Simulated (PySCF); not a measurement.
# QCISD(T)/STO-3G run of AsH3 (arsine)

Aim: the energy change on altering one bond length of AsH3 (arsine) at QCISD(T)/STO-3G, from 2 runs. 

The calculation is run with PySCF 2.14.0.

10 further runs of the same task are left out: 1 that didn't finish, 9 set aside as unsound or not needed.

## 1. The system as given

AsH3 has 4 atoms, charge 0, and is taken as a singlet. SMILES: `[AsH3]`. The coordinates come from a PBE0-D4/def2-TZVP relaxation.

Bond lengths: As1–H2 1.522 Å, As1–H3 1.522 Å, As1–H4 1.522 Å. Angles: H2–As1–H3 92.0°, H2–As1–H4 92.0°, H3–As1–H4 92.0°.

## 2. A single-point energy at QCISD(T)/STO-3G

Contents of input.py:

```python
from pyscf import gto, scf, cc

mol = gto.M(
    atom=[
    ('As', (-0.215800, 0.487600, -0.346000)),
    ('H', (0.349900, 0.630300, 1.059400)),
    ('H', (-1.068000, -0.705500, 0.061100)),
    ('H', (0.933900, -0.412500, -0.774500)),
],
    max_memory=1860,
    verbose=3,
    basis='sto-3g',
    spin=0,
    charge=0,
)

hf = scf.RHF(mol)
hf.conv_tol = 1e-10
hf.kernel()
if not hf.converged:
    hf = hf.newton().run(hf.mo_coeff, hf.mo_occ)

mycc = cc.QCISD(hf, frozen=9)
mycc.kernel()
e_t = mycc.qcisd_t()
e_final = mycc.e_tot + e_t
print('Final energy', e_final)
```

Launch:

```
$ OMP_NUM_THREADS=1 python input.py
```

The log of the run:

```text
converged SCF energy = -2211.00798932087
E(QCISD) = -2211.068371510474  E_corr = -0.06038218960903032
QCISD(T) correction = -0.000126249938915415
Final energy -2211.0684977604133
```

Wall time 0.57 s (1 thread of Arm Neoverse V2, shared host); peak memory 0.1 GiB.

## 3. The distorted shape

Contents of start.xyz:

```xyz
4

As    -0.790676     0.937670    -0.131740
H     -0.224976     1.080370     1.273660
H     -1.642876    -0.255430     0.275360
H      0.933900    -0.412500    -0.774500
```

Contents of input.py:

```python
from pyscf import gto, scf, cc

system = gto.M(
    atom='start.xyz',
    charge=0,
    verbose=4,
    basis='sto-3g',
    max_memory=1860,
)

myscf = scf.RHF(system)
myscf.conv_tol = 1e-10
myscf.kernel()
if not myscf.converged:
    myscf = myscf.newton().run(myscf.mo_coeff, myscf.mo_occ)

mycc = cc.QCISD(myscf, frozen=9)
mycc.kernel()
e_t = mycc.qcisd_t()
etot = mycc.e_tot + e_t
print('Final energy', etot)
```

Launch:

```
$ OMP_NUM_THREADS=1 python input.py
```

The log of the run:

```text
PySCF version 2.14.0

[INPUT] num. atoms = 4
[INPUT] num. electrons = 36
[INPUT] charge = 0
[INPUT] spin (= nelec alpha-beta = 2S) = 0
[INPUT] symmetry False subgroup None
[INPUT] Mole.unit = angstrom
[INPUT] Symbol           X                Y                Z      unit          X                Y                Z       unit  Magmom
[INPUT]  1 As    -0.790676000000   0.937670000000  -0.131740000000 AA   -1.494161093267   1.771939495221  -0.248952519650 Bohr   0.0
[INPUT]  2 H     -0.224976000000   1.080370000000   1.273660000000 AA   -0.425143024600   2.041603413196   2.406868575814 Bohr   0.0
[INPUT]  3 H     -1.642876000000  -0.255430000000   0.275360000000 AA   -3.104585696621  -0.482692743998   0.520354985660 Bohr   0.0
[INPUT]  4 H      0.933900000000  -0.412500000000  -0.774500000000 AA    1.764815227731  -0.779512026383  -1.463592883476 Bohr   0.0

nuclear repulsion = 31.2240704375006
number of shells = 11
number of NR pGTOs = 63
number of NR cGTOs = 21
basis = sto-3g
ecp = {}

******** <class 'pyscf.scf.hf.RHF'> ********
method = RHF
initial guess = minao
damping factor = 0
level_shift factor = 0
DIIS = <class 'pyscf.scf.diis.CDIIS'>
diis_start_cycle = 1
diis_space = 8
diis_damp = 0
SCF conv_tol = 1e-10
SCF conv_tol_grad = None
SCF max_cycles = 50
direct_scf = True
direct_scf_tol = 1e-13
Set gradient conv threshold to 1e-05
Initial guess from minao.
init E= -2207.40376312939
  HOMO = -0.437245882704569  LUMO = -0.141338467751159  gap/eV = 8.05205
cycle= 1 E= -2210.73409488988  delta_E= -3.33  |g|= 0.458  |ddm|=    2
  HOMO = -0.176921362987514  LUMO = 0.166018714132676  gap/eV = 9.33187
cycle= 2 E= -2210.84797748008  delta_E= -0.114  |g|= 0.131  |ddm|= 1.27
  HOMO = -0.249124109396754  LUMO = 0.182198812489837  gap/eV = 11.73689
cycle= 3 E= -2210.86088494781  delta_E= -0.0129  |g|= 0.0134  |ddm|= 0.346
  HOMO = -0.260015298402809  LUMO = 0.183010582377719  gap/eV = 12.05535
cycle= 4 E= -2210.86105797236  delta_E= -0.000173  |g|= 0.00328  |ddm|= 0.045
  HOMO = -0.259455233036989  LUMO = 0.182301790681261  gap/eV = 12.02082
cycle= 5 E= -2210.86107382583  delta_E= -1.59e-05  |g|= 0.000721  |ddm|= 0.0163
  HOMO = -0.259710035691365  LUMO = 0.182670846545246  gap/eV = 12.03780
cycle= 6 E= -2210.86107471188  delta_E= -8.86e-07  |g|= 0.000132  |ddm|= 0.00381
  HOMO = -0.259684006334183  LUMO = 0.182540950198157  gap/eV = 12.03355
cycle= 7 E= -2210.86107473575  delta_E= -2.39e-08  |g|= 1.28e-05  |ddm|= 0.000665
  HOMO = -0.259698873622016  LUMO = 0.182564243979325  gap/eV = 12.03459
cycle= 8 E= -2210.86107473587  delta_E= -1.22e-10  |g|= 8.77e-07  |ddm|= 3.4e-05
  HOMO = -0.259697610712962  LUMO = 0.182563248387661  gap/eV = 12.03453
cycle= 9 E= -2210.86107473587  delta_E= 9.09e-13  |g|= 1.14e-07  |ddm|= 3.39e-06
  HOMO = -0.259697673500287  LUMO = 0.182563314722071  gap/eV = 12.03453
Extra cycle  E= -2210.86107473587  delta_E=    0  |g|= 3.55e-08  |ddm|= 2.57e-07
converged SCF energy = -2210.86107473587

******** <class 'pyscf.cc.qcisd.QCISD'> ********
QCISD nocc = 9, nmo = 12
frozen orbitals 9
max_cycle = 50
direct = 0
conv_tol = 1e-07
conv_tol_normt = 1e-05
diis_space = 6
diis_start_cycle = 0
diis_start_energy_diff = 1e+09
Init t2, MP2 energy = -2210.92616832882  E_corr(MP2) -0.0650935929548431
Init E_corr(QCISD) = -0.0650935929548438
cycle = 1  E_corr(QCISD) = -0.090727588408634  dE = -0.0256339955  norm(t1,t2) = 0.0947745
cycle = 2  E_corr(QCISD) = -0.101694848934953  dE = -0.0109672605  norm(t1,t2) = 0.0454666
cycle = 3  E_corr(QCISD) = -0.110898949039755  dE = -0.0092041001  norm(t1,t2) = 0.0226466
cycle = 4  E_corr(QCISD) = -0.110564755430946  dE = 0.000334193609  norm(t1,t2) = 0.00464632
cycle = 5  E_corr(QCISD) = -0.110896277043104  dE = -0.000331521612  norm(t1,t2) = 0.00152976
cycle = 6  E_corr(QCISD) = -0.110877217773792  dE = 1.90592693e-05  norm(t1,t2) = 0.000470681
cycle = 7  E_corr(QCISD) = -0.110811351305351  dE = 6.58664684e-05  norm(t1,t2) = 0.000185851
cycle = 8  E_corr(QCISD) = -0.110838062502669  dE = -2.67111973e-05  norm(t1,t2) = 8.54201e-05
cycle = 9  E_corr(QCISD) = -0.11083574289179  dE = 2.31961088e-06  norm(t1,t2) = 1.41683e-05
cycle = 10  E_corr(QCISD) = -0.11083477467522  dE = 9.68216569e-07  norm(t1,t2) = 5.49236e-06
cycle = 11  E_corr(QCISD) = -0.110834717347631  dE = 5.73275893e-08  norm(t1,t2) = 1.2801e-06
QCISD converged
E(QCISD) = -2210.971909453216  E_corr = -0.1108347173476311
QCISD(T) correction = -0.000242170481326973
Final energy -2210.972151623697
```

Wall time 0.63 s (1 thread of Arm Neoverse V2, shared host); peak memory 0.1 GiB.

## 4. Results

At QCISD(T)/STO-3G, 9 core orbitals frozen:

| quantity | value |
| --- | --- |
| first shape: total energy | -2211.06850 Eh |
| first shape: dipole moment (Hartree–Fock density) | 0.84 D |
| first shape: HOMO energy (Hartree–Fock orbitals) | -7.91 eV |
| first shape: LUMO energy (Hartree–Fock orbitals) | 11.10 eV |
| first shape: HOMO–LUMO gap (Hartree–Fock orbitals) | 19.01 eV |
| first shape: correlation energy (9 core orbitals frozen) | -60.5 mEh |
| first shape: (T) correction | -0.13 mEh |
| first shape: T1 diagnostic | 0.004 |
| distorted shape: total energy | -2210.97215 Eh |
| distorted shape: dipole moment (Hartree–Fock density) | 0.89 D |
| distorted shape: HOMO energy (Hartree–Fock orbitals) | -7.07 eV |
| distorted shape: LUMO energy (Hartree–Fock orbitals) | 4.97 eV |
| distorted shape: HOMO–LUMO gap (Hartree–Fock orbitals) | 12.03 eV |
| distorted shape: correlation energy (9 core orbitals frozen) | -111.1 mEh |
| distorted shape: (T) correction | -0.24 mEh |
| distorted shape: T1 diagnostic | 0.011 |
| energy change with the As1–H4 bond stretched from 1.522 to 2.283 Å | 2.622 eV |

What this shows: With the As1–H4 bond stretched from 1.522 to 2.283 Å the energy rises by 2.62 eV (253 kJ/mol). The first shape isn't relaxed at this level, so the change isn't measured from a minimum. The minimal basis adds a large error of its own. The triples (first shape) make up 0.2 % of the correlation energy. The triples (distorted shape) make up 0.2 % of the correlation energy.
